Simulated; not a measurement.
# SnClF₃: geometry optimisation

Program: an electronic-structure code. Level of theory: RKS PBE0-D4/def2-SVPD. These are calculated values, not measurements.

## 1. Starting geometry

SMILES `[F][Sn]([F])([F])[Cl]`, 5 atoms, charge 0, spin multiplicity 1.

Atoms are counted from 1 here; the program's logs count them from 0.

Bond lengths: F1–Sn2 1.943 Å, Sn2–F3 1.943 Å, Sn2–F4 1.943 Å, Sn2–Cl5 2.327 Å. Angles: F1–Sn2–F3 107.3°, F1–Sn2–F4 107.7°, F1–Sn2–Cl5 111.3°, F3–Sn2–F4 107.3°, F3–Sn2–Cl5 111.7°, F4–Sn2–Cl5 111.4°.

Geometry (Å):

```xyz
5

F    -1.0284   -0.4050    1.6041
Sn    0.0104   -0.0532    0.0006
F     1.8155   -0.6912    0.3294
F    -0.7327   -1.1332   -1.4330
Cl   -0.0150    2.2090   -0.5424
```

## 2. Relaxation

Contents of input.yaml:

```yaml
crystal:
  periodic: [false, false, false]
  atoms:
    - { symbol: F, position_ang: [-1.028409, -0.40499, 1.604075] }
    - { symbol: Sn, position_ang: [0.010421, -0.053167, 0.000593] }
    - { symbol: F, position_ang: [1.815531, -0.691191, 0.329356] }
    - { symbol: F, position_ang: [-0.732652, -1.133212, -1.433037] }
    - { symbol: Cl, position_ang: [-0.014991, 2.20896, -0.542387] }
basis:
  gaussian: { orbitals: def2-SVPD }
hamiltonian:
  xc: pbe0
  dispersion: d4
output:
  forces: true
relax:
  f_tol: 0.003
  max_steps: 120
```

Run with:

```bash
dft run input.yaml --threads 1 --pin off --max-ram 2560MiB --backend cpu --events-out ev --progress --plain --runs-dir out
```

**Question.** How long does this run take on 1 thread of Intel Xeon Platinum 8259CL at 2.50GHz (Skylake/Cascade Lake), shared host, and how much memory does it need?

About 48 s, with a peak of 0.35 GiB.
